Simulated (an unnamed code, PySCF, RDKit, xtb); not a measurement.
# Isomers of C5H9ClO, a sample narrowed down, part 2 of 2

Which of a sample of isomers of C5H9ClO is the most stable in the gas at 298.15 K, and what are its properties? The sample is small against all isomers, and the most stable one of this formula need not be in it.

xtb, the unnamed code and PySCF; isolated molecules. The steps go on from the part before.

### 11 c648a at CCSD(T)/def2-SVP

Contents of input.yaml:

```yaml
crystal:
  periodic: [false, false, false]
  atoms:
    - symbol: C
      position_ang: [0.171931, 1.719975, -2.200067]
    - symbol: C
      position_ang: [-0.464889, 1.265302, -0.869692]
    - symbol: C
      position_ang: [-0.835075, 2.488858, -0.012776]
    - symbol: C
      position_ang: [0.508831, 0.349740, -0.097950]
    - symbol: C
      position_ang: [-1.761390, 0.498400, -1.162460]
    - symbol: Cl
      position_ang: [-1.518599, -1.005711, -2.179539]
    - symbol: O
      position_ang: [-2.855220, 0.778643, -0.806565]
    - symbol: H
      position_ang: [0.444379, 0.862700, -2.830870]
    - symbol: H
      position_ang: [1.084458, 2.297926, -1.985091]
    - symbol: H
      position_ang: [-0.511974, 2.367124, -2.771646]
    - symbol: H
      position_ang: [-1.304085, 2.187011, 0.935271]
    - symbol: H
      position_ang: [0.073301, 3.066278, 0.218006]
    - symbol: H
      position_ang: [-1.540526, 3.148259, -0.539444]
    - symbol: H
      position_ang: [1.424530, 0.913910, 0.139021]
    - symbol: H
      position_ang: [0.788078, -0.532620, -0.689982]
    - symbol: H
      position_ang: [0.068456, 0.005007, 0.850972]
basis:
  gaussian:
    orbitals: def2-SVP
correlation:
  method: ccsd_t
  frozen_orbitals: {O: 1, Cl: 5, H: 0, C: 1}
```

Launch:

```sh
$ dft run input.yaml --threads 4 --pin off --max-ram 7830MiB --events-out events.jsonl --progress --plain --runs-dir runs
```

Standard output, cut to the lines that bear on the results:

```text
Warning: RAYON_NUM_THREADS=4 ignored (pool sized by the plan → 4); use --threads N
Functional definition: HF
  name "HF"
[...]
1488 factors; integrals over basis functions are off by at most 1.2e-3 eV
[...]
mean field -19826.38352107 eV, -728.6061555937 hartree, gradient 1.1e-6 eV, S^2 0.000000; 0 other end points of the search recorded, 0 dependent functions left out
11 core orbitals not correlated: weight in the atoms' cores, before any rotation towards them, 1.000 or more for the frozen orbitals, at most 0.000 for the correlated occupied ones
reference -19826.38352107 eV, -728.6061555937 hartree; 21, 21 occupied and 115, 115 virtual orbitals, 1488 factors
second order -27.98798345 eV of doubles, -0.00000000 eV of singles
cycle   1  -28.82261232 eV  change   -8.3e-1 eV  update   1.3e-1
[...]
cycle   9  -29.76451650 eV  change   -1.4e-5 eV  update   3.7e-5
perturbative correction -0.98816235 eV, -0.0363142964 hartree
Total energy: -19857.13619991 eV, -729.7362956965 hartree
```

Run time: 34 s. Hardware: 4 threads of Arm Neoverse V2, shared host; peak memory 1.3 GiB.

### 12 Free energies and the winner

Energies in kcal/mol from c648a; G adds the thermal terms to the CCSD(T)/def2-SVP + MP2/def2-TZVPP - MP2/def2-SVP energy. The columns left of the relaxed level are at the tight-binding geometries.

```
label             SMILES     spin  GFN2-xTB  HF/STO-3G  r2SCAN-D4/def2-SVP  B3LYP/def2-SVP  HF/def2-SVP  MP2/def2-SVP  CCSD(T)/def2-SVP + MP2/def2-TZVPP - MP2/def2-SVP     G  share at equilibrium     T1
c648a    CC(C)(C)C(=O)Cl  singlet       0.0        0.0                 0.0             0.0          0.0           0.0                                               0.0   0.0                99.5 %  0.012
c361a        CCCCC(=O)Cl  singlet       3.1       -0.1                 2.4            -0.4         -0.7           4.4                                               3.3   3.2                 0.5 %  0.012
c031a  CC(=O)C[C@H](C)Cl  singlet       8.2        5.0                 8.0             5.0          0.2           9.5                                               6.0   4.7               < 0.1 %  0.012
c790a        CCC(=O)CCCl  singlet      12.4        6.1                10.8             6.6          1.2          12.4                                               8.6   7.8               < 0.1 %  0.012
c347a    C[C@H](Cl)CCC=O  singlet      15.6       10.9                13.7            10.3          5.4          14.3                                              11.1  10.4               < 0.1 %  0.012
```

Lowest found: c648a, `CC(C)(C)C(=O)Cl`, a singlet. Bond lengths: C1–C2 1.543 Å, C2–C3 1.539 Å, C2–C4 1.543 Å, C2–C5 1.535 Å, C5–Cl6 1.832 Å, C5–O7 1.184 Å, C1–H8 1.099 Å, C1–H9 1.101 Å, C1–H10 1.101 Å, C3–H11 1.100 Å, C3–H12 1.101 Å, C3–H13 1.100 Å, C4–H14 1.101 Å, C4–H15 1.099 Å, C4–H16 1.101 Å. Some angles: C1–C2–C3 110.2°, C1–C2–C4 110.2°, C1–C2–C5 109.4°, C3–C2–C4 110.2°, C3–C2–C5 107.5°, C4–C2–C5 109.4°, C2–C5–Cl6 113.8°, C2–C5–O7 127.2°, Cl6–C5–O7 118.9°, C2–C1–H8 111.6°.

```xyz
16

C     0.1719    1.7200   -2.2001
C    -0.4649    1.2653   -0.8697
C    -0.8351    2.4889   -0.0128
C     0.5088    0.3497   -0.0979
C    -1.7614    0.4984   -1.1625
Cl   -1.5186   -1.0057   -2.1795
O    -2.8552    0.7786   -0.8066
H     0.4444    0.8627   -2.8309
H     1.0845    2.2979   -1.9851
H    -0.5120    2.3671   -2.7716
H    -1.3041    2.1870    0.9353
H     0.0733    3.0663    0.2180
H    -1.5405    3.1483   -0.5394
H     1.4245    0.9139    0.1390
H     0.7881   -0.5326   -0.6900
H     0.0685    0.0050    0.8510
```

### 13 Density, orbitals and dipole (PBE0/def2-SVPD)

input.yaml, as its differences from that of step 11:

```diff
@@ -36,6 +36,4 @@
 basis:
-  gaussian:
-    orbitals: def2-SVP
-correlation:
-  method: ccsd_t
-  frozen_orbitals: {O: 1, Cl: 5, H: 0, C: 1}
+  gaussian: {orbitals: def2-SVPD}
+hamiltonian: {xc: pbe0}
+output: {forces: true, orbitals: {seedname: orbitals}}
```

Launch:

```sh
$ dft run input.yaml --threads 4 --pin off --max-ram 7830MiB --events-out events.jsonl --progress --plain --runs-dir runs
```

Standard output, cut to the lines that bear on the results:

```text
Warning: RAYON_NUM_THREADS=4 ignored (pool sized by the plan → 4); use --threads N
Functional definition: PBE0
  name "PBE0"
[...]
1892 factors; their error is unknown
[...]
mean field -19880.74557149 eV, -730.6039240990 hartree, gradient 3.2e-5 eV, S^2 0.000000; 0 other end points of the search recorded, 0 dependent functions left out
[...]
reference -19880.74561389 eV, -730.6039256569 hartree; 32, 32 occupied and 190, 190 virtual orbitals, 1892 factors
[...]
Atom 11 at     0.073301     3.066278     0.218006 Å, force    -0.060805    -0.070451    -0.036298 eV/Å
Atom 12 at    -1.540526     3.148259    -0.539444 Å, force     0.055878    -0.057197     0.025241 eV/Å
Atom 13 at     1.424530     0.913910     0.139021 Å, force    -0.082652    -0.015658    -0.038865 eV/Å
Atom 14 at     0.788078    -0.532620    -0.689982 Å, force    -0.013253     0.066459     0.024915 eV/Å
Atom 15 at     0.068456     0.005007     0.850972 Å, force     0.017995     0.035790    -0.084982 eV/Å
Dipole moment:     0.560522     0.319101     0.118445 e Å
```

Wall time 6.9 s (4 threads of Arm Neoverse V2, shared host); peak memory 0.79 GiB.

### 14 Electronic excitations (TD-PBE0/def2-SVPD)

An in-house driver calls PySCF's response routines at TD-PBE0/def2-SVPD; it has no typed input.

Standard output:

```text
coarse grid: 13720 points
cycle   1  E = -730.3725565447  dE =  6.160e-01  |g| = 8.036e-01  |ddm| = 6.929e+00
cycle   2  E = -729.8962047801  dE =  4.764e-01  |g| = 1.783e+00  |ddm| = 3.532e+00
cycle   3  E = -730.5008271958  dE = -6.046e-01  |g| = 2.016e-01  |ddm| = 2.541e+00
cycle   4  E = -730.5104960287  dE = -9.669e-03  |g| = 6.762e-02  |ddm| = 4.617e-01
cycle   5  E = -730.5114652754  dE = -9.692e-04  |g| = 2.014e-02  |ddm| = 1.566e-01
cycle   6  E = -730.5115680573  dE = -1.028e-04  |g| = 4.681e-03  |ddm| = 6.216e-02
cycle   7  E = -730.5115735877  dE = -5.530e-06  |g| = 1.680e-03  |ddm| = 1.263e-02
final grid: 127344 points
cycle   8  E = -730.6039342213  dE = -3.063e-05  |g| = 1.337e-02  |ddm| = 3.377e-01
cycle   9  E = -730.6038401223  dE =  9.410e-05  |g| = 2.555e-02  |ddm| = 7.077e-02
cycle  10  E = -730.6039714535  dE = -1.313e-04  |g| = 3.105e-03  |ddm| = 3.827e-02
cycle  11  E = -730.6039736043  dE = -2.151e-06  |g| = 2.899e-04  |ddm| = 4.832e-03
cycle  12  E = -730.6039736221  dE = -1.780e-08  |g| = 1.371e-04  |ddm| = 1.539e-03
cycle  13  E = -730.6039736267  dE = -4.547e-09  |g| = 3.807e-05  |ddm| = 4.563e-04
cycle  14  E = -730.6039736270  dE = -3.554e-10  |g| = 1.040e-05  |ddm| = 1.432e-04
converged SCF energy = -730.6039736270

Static polarisability (au): isotropic 79.173, principal 69.208 77.752 90.561

Singlet excitations
state   eV       nm        f      main configurations
  1   5.1279    241.8   0.00052   H->L 0.97
  2   6.3104    196.5   0.00003   H-1->L 0.99
  3   6.6613    186.1   0.00264   H-2->L 0.79, H->L+1 0.16
  4   7.4004    167.5   0.00271   H-3->L 0.99
  5   7.5068    165.2   0.06988   H-4->L 0.47, H->L+1 0.26, H-1->L+1 0.17
  6   7.6625    161.8   0.03110   H-4->L 0.47, H-1->L+1 0.32, H->L+1 0.11
  7   7.7403    160.2   0.00206   H-2->L+1 0.86, H-2->L+2 0.11
  8   7.9090    156.8   0.06749   H->L+2 0.41, H->L+1 0.32, H-1->L+1 0.19

Triplet excitations (Tamm-Dancoff, eV): 4.5783 5.7602 6.1476
```

The roots found:

```
excited state  energy (eV)  strength
            1        5.128    0.0005
            2        6.310    0.0000
            3        6.661    0.0026
            4        7.400    0.0027
            5        7.507    0.0699
            6        7.662    0.0311
            7        7.740    0.0021
            8        7.909    0.0675
```

### 15 NMR shieldings (GIAO PBE0/pcSseg-1)

An in-house driver calls PySCF's response routines at GIAO PBE0/pcSseg-1; it has no typed input.

Standard output:

```text
coarse grid: 13720 points
cycle   1  E = -730.6724742287  dE =  6.781e-01  |g| = 8.367e-01  |ddm| = 3.383e+00
cycle   2  E = -730.1863013629  dE =  4.862e-01  |g| = 1.828e+00  |ddm| = 1.766e+00
cycle   3  E = -730.8065546834  dE = -6.203e-01  |g| = 2.120e-01  |ddm| = 1.358e+00
cycle   4  E = -730.8167837900  dE = -1.023e-02  |g| = 7.340e-02  |ddm| = 2.671e-01
cycle   5  E = -730.8178359139  dE = -1.052e-03  |g| = 1.964e-02  |ddm| = 7.806e-02
cycle   6  E = -730.8179250103  dE = -8.910e-05  |g| = 5.500e-03  |ddm| = 2.445e-02
cycle   7  E = -730.8179323977  dE = -7.387e-06  |g| = 1.863e-03  |ddm| = 8.151e-03
final grid: 127344 points
cycle   8  E = -730.8712111110  dE = -2.856e-05  |g| = 1.443e-02  |ddm| = 3.629e-02
cycle   9  E = -730.8711085096  dE =  1.026e-04  |g| = 2.727e-02  |ddm| = 3.054e-02
cycle  10  E = -730.8712521602  dE = -1.437e-04  |g| = 3.380e-03  |ddm| = 2.062e-02
cycle  11  E = -730.8712545810  dE = -2.421e-06  |g| = 3.790e-04  |ddm| = 2.687e-03
cycle  12  E = -730.8712546070  dE = -2.594e-08  |g| = 1.428e-04  |ddm| = 5.997e-04
cycle  13  E = -730.8712546116  dE = -4.617e-09  |g| = 4.027e-05  |ddm| = 1.837e-04
cycle  14  E = -730.8712546120  dE = -3.856e-10  |g| = 1.115e-05  |ddm| = 5.208e-05
converged SCF energy = -730.8712546120

GIAO shielding tensors (ppm)
atom      isotropic    diamagn.    paramagn.     s11        s22        s33       span
  0 C      155.141     244.748     -89.607    136.731    146.226    182.466     45.735
  1 C      131.780     246.929    -115.148    114.195    118.673    162.473     48.277
  2 C      155.927     245.770     -89.844    143.315    143.840    180.626     37.311
  3 C      155.152     249.289     -94.137    136.732    146.272    182.452     45.721
  4 C       -6.271     252.958    -259.229   -118.501     23.344     76.345    194.846
  5 Cl     512.934    1147.184    -634.250    106.651    467.346    964.807    858.157
  6 O     -254.077     396.260    -650.337   -608.771   -370.010    216.551    825.322
  7 H       29.481      28.475       1.006     25.145     29.180     34.117      8.972
  8 H       30.294      28.808       1.486     26.823     28.035     36.024      9.201
  9 H       30.099      28.378       1.722     26.577     27.444     36.278      9.701
 10 H       29.880      29.944      -0.063     26.463     27.272     35.906      9.443
 11 H       30.489      29.636       0.853     26.714     28.518     36.234      9.520
 12 H       29.878      29.473       0.405     26.461     27.270     35.904      9.442
 13 H       30.295      32.072      -1.777     26.821     28.038     36.025      9.203
 14 H       29.480      30.784      -1.305     25.145     29.178     34.115      8.970
 15 H       30.099      31.705      -1.605     26.579     27.441     36.277      9.698
```

Isotropic shieldings, averaged over atoms that the bond graph makes equivalent (absolute, not shifts):

```
                                    atoms  shielding (ppm)
                               C1, C3, C4            155.4
                                       C2            131.8
                                       C5             -6.3
                                      Cl6            512.9
                                       O7           -254.1
H8, H9, H10, H11, H12, H13, H14, H15, H16            30.00
```

### 16 The cation at the same geometry (PBE0/def2-SVPD)

Contents of input.yaml:

```yaml
crystal:
  periodic: [false, false, false]
  atoms:
    - {symbol: C, position_ang: [0.171931, 1.719975, -2.200067]}
    - {symbol: C, position_ang: [-0.464889, 1.265302, -0.869692]}
    - {symbol: C, position_ang: [-0.835075, 2.488858, -0.012776]}
    - {symbol: C, position_ang: [0.508831, 0.349740, -0.097950]}
    - {symbol: C, position_ang: [-1.761390, 0.498400, -1.162460]}
    - {symbol: Cl, position_ang: [-1.518599, -1.005711, -2.179539]}
    - {symbol: O, position_ang: [-2.855220, 0.778643, -0.806565]}
    - {symbol: H, position_ang: [0.444379, 0.862700, -2.830870]}
    - {symbol: H, position_ang: [1.084458, 2.297926, -1.985091]}
    - {symbol: H, position_ang: [-0.511974, 2.367124, -2.771646]}
    - {symbol: H, position_ang: [-1.304085, 2.187011, 0.935271]}
    - {symbol: H, position_ang: [0.073301, 3.066278, 0.218006]}
    - {symbol: H, position_ang: [-1.540526, 3.148259, -0.539444]}
    - {symbol: H, position_ang: [1.424530, 0.913910, 0.139021]}
    - {symbol: H, position_ang: [0.788078, -0.532620, -0.689982]}
    - {symbol: H, position_ang: [0.068456, 0.005007, 0.850972]}
basis:
  gaussian: {orbitals: def2-SVPD}
total_charge: 1
magnetization: {spin_polarized: true, initial_magnetization: 1}
hamiltonian: {xc: pbe0}
```

Launch:

```sh
$ dft run input.yaml --threads 4 --pin off --max-ram 7830MiB --events-out events.jsonl --progress --plain --runs-dir runs
```

Standard output, cut to the lines that bear on the results:

```text
Warning: RAYON_NUM_THREADS=4 ignored (pool sized by the plan → 4); use --threads N
[... 2 set-up lines as earlier in the session ...]
[...]
1892 factors; their error is unknown
[...]
mean field -19870.27365315 eV, -730.2190881981 hartree, gradient 2.3e-5 eV, S^2 0.760946; 6 other end points of the search recorded, 0 dependent functions left out
reference -19870.27369571 eV, -730.2190897620 hartree; 32, 31 occupied and 190, 191 virtual orbitals, 1892 factors
Total energy: -19870.27369571 eV, -730.2190897620 hartree
```

Run time: 16 s. Hardware: 4 threads of Arm Neoverse V2, shared host; peak memory 0.97 GiB.

Difference from the parent: 10.47 eV.

### 17 The anion at the same geometry (PBE0/def2-SVPD)

Contents of input.yaml:

```yaml
crystal:
  periodic: [false, false, false]
  atoms:
    - symbol: C
      position_ang: [0.171931, 1.719975, -2.200067]
    - symbol: C
      position_ang: [-0.464889, 1.265302, -0.869692]
    - symbol: C
      position_ang: [-0.835075, 2.488858, -0.012776]
    - symbol: C
      position_ang: [0.508831, 0.349740, -0.097950]
    - symbol: C
      position_ang: [-1.761390, 0.498400, -1.162460]
    - symbol: Cl
      position_ang: [-1.518599, -1.005711, -2.179539]
    - symbol: O
      position_ang: [-2.855220, 0.778643, -0.806565]
    - symbol: H
      position_ang: [0.444379, 0.862700, -2.830870]
    - symbol: H
      position_ang: [1.084458, 2.297926, -1.985091]
    - symbol: H
      position_ang: [-0.511974, 2.367124, -2.771646]
    - symbol: H
      position_ang: [-1.304085, 2.187011, 0.935271]
    - symbol: H
      position_ang: [0.073301, 3.066278, 0.218006]
    - symbol: H
      position_ang: [-1.540526, 3.148259, -0.539444]
    - symbol: H
      position_ang: [1.424530, 0.913910, 0.139021]
    - symbol: H
      position_ang: [0.788078, -0.532620, -0.689982]
    - symbol: H
      position_ang: [0.068456, 0.005007, 0.850972]
basis:
  gaussian:
    orbitals: def2-SVPD
scf:
  lower_state_search: off
magnetization:
  spin_polarized: true
  initial_magnetization: 1
hamiltonian:
  xc: pbe0
total_charge: -1
```

Launch:

```sh
$ dft run input.yaml --threads 4 --pin off --max-ram 7830MiB --events-out events.jsonl --progress --plain --runs-dir runs
```

Standard output, cut to the lines that bear on the results:

```text
Warning: RAYON_NUM_THREADS=4 ignored (pool sized by the plan → 4); use --threads N
[... 2 set-up lines as earlier in the session ...]
[...]
1892 factors; their error is unknown
[...]
mean field -19879.96829163 eV, -730.5753595910 hartree, gradient 7.9e-6 eV, S^2 0.754800; 0 other end points of the search recorded, 0 dependent functions left out
reference -19879.96833593 eV, -730.5753612189 hartree; 33, 32 occupied and 189, 190 virtual orbitals, 1892 factors
Total energy: -19879.96833593 eV, -730.5753612189 hartree
Checks for a lower state left out: stability, starts, cluster_reference, orbital_swaps, neighbouring_geometries, increment
```

Wall time 6.6 s (4 threads of Arm Neoverse V2, shared host); peak memory 0.87 GiB.

Parent less the species with the added electron: -0.78 eV. The extra electron isn't bound at this geometry, so the number measures the basis, not the molecule.

### 18 The triplet at the same geometry (PBE0/def2-SVPD)

input.yaml, as its differences from that of step 17:

```diff
@@ -36,11 +36,5 @@
 basis:
-  gaussian:
-    orbitals: def2-SVPD
-scf:
-  lower_state_search: off
-magnetization:
-  spin_polarized: true
-  initial_magnetization: 1
-hamiltonian:
-  xc: pbe0
-total_charge: -1
+  gaussian: {orbitals: def2-SVPD}
+total_charge: 0
+magnetization: {spin_polarized: true, initial_magnetization: 2}
+hamiltonian: {xc: pbe0}
```

Launch:

```sh
$ dft run input.yaml --threads 4 --pin off --max-ram 7830MiB --events-out events.jsonl --progress --plain --runs-dir runs
```

Standard output, cut to the lines that bear on the results:

```text
Warning: RAYON_NUM_THREADS=4 ignored (pool sized by the plan → 4); use --threads N
[... 2 set-up lines as earlier in the session ...]
[...]
1892 factors; their error is unknown
[...]
mean field -19876.21901977 eV, -730.4375763913 hartree, gradient 4.9e-5 eV, S^2 2.009687; 2 other end points of the search recorded, 0 dependent functions left out
reference -19876.21906382 eV, -730.4375780103 hartree; 33, 31 occupied and 189, 191 virtual orbitals, 1892 factors
Total energy: -19876.21906382 eV, -730.4375780103 hartree
```

Run time: 11 s. Hardware: 4 threads of Arm Neoverse V2, shared host; peak memory 0.98 GiB.

It lies 4.53 eV above the singlet.

### 19 Outcome

This closing draws on all 2 parts.

```
                                           quantity                                                                     value
                             lowest structure found                                                  CC(C)(C)C(=O)Cl, singlet
                                      next finalist                            CCCCC(=O)Cl, singlet, 3.2 kcal/mol higher in G
          share at equilibrium, among the finalists                                                                    99.5 %
                                             funnel  46 starts, 46 minima at GFN2-xTB, 18 screening runs, 6 relaxed, 5 ranked
                     dipole moment (PBE0/def2-SVPD)                                                                    3.15 D
                       HOMO energy (PBE0/def2-SVPD)                                                                  -8.46 eV
                       LUMO energy (PBE0/def2-SVPD)                                                                  -1.14 eV
                     HOMO–LUMO gap (PBE0/def2-SVPD)                                                                   7.32 eV
              lowest excitation (TD-PBE0/def2-SVPD)                                                       5.13 eV (f = 0.001)
       strongest of the states computed, same level                                                       7.51 eV (f = 0.070)
lowest triplet excitation, same level, Tamm-Dancoff                                                                   4.58 eV
                         vertical ionisation energy                                                                  10.47 eV
                         vertical electron affinity                        -0.78 eV (unbound: the value depends on the basis)
                      vertical triplet less singlet                                                                  +4.53 eV
```

**Reading.** `CC(C)(C)C(=O)Cl` comes out lowest. Among the finalists first place is clear (3.2 kcal/mol); structures outside the list aren't covered. GFN2-xTB, r2SCAN-D4/def2-SVP and MP2/def2-SVP already put its bonding pattern lowest among the structures in one piece; HF/STO-3G, B3LYP/def2-SVP and HF/def2-SVP favour the singlet CCCCC(=O)Cl. 30 minima inside the window were never screened. The search is not exhaustive (a finite list of starts, one conformer a finalist), so a lower isomer can't be ruled out. Only 14 drawn patterns were tried, so whole families of isomers are missing, and the result ranks this sample alone. The lowest isomer need not be the one that is made and kept in a bottle, which depends on barriers.
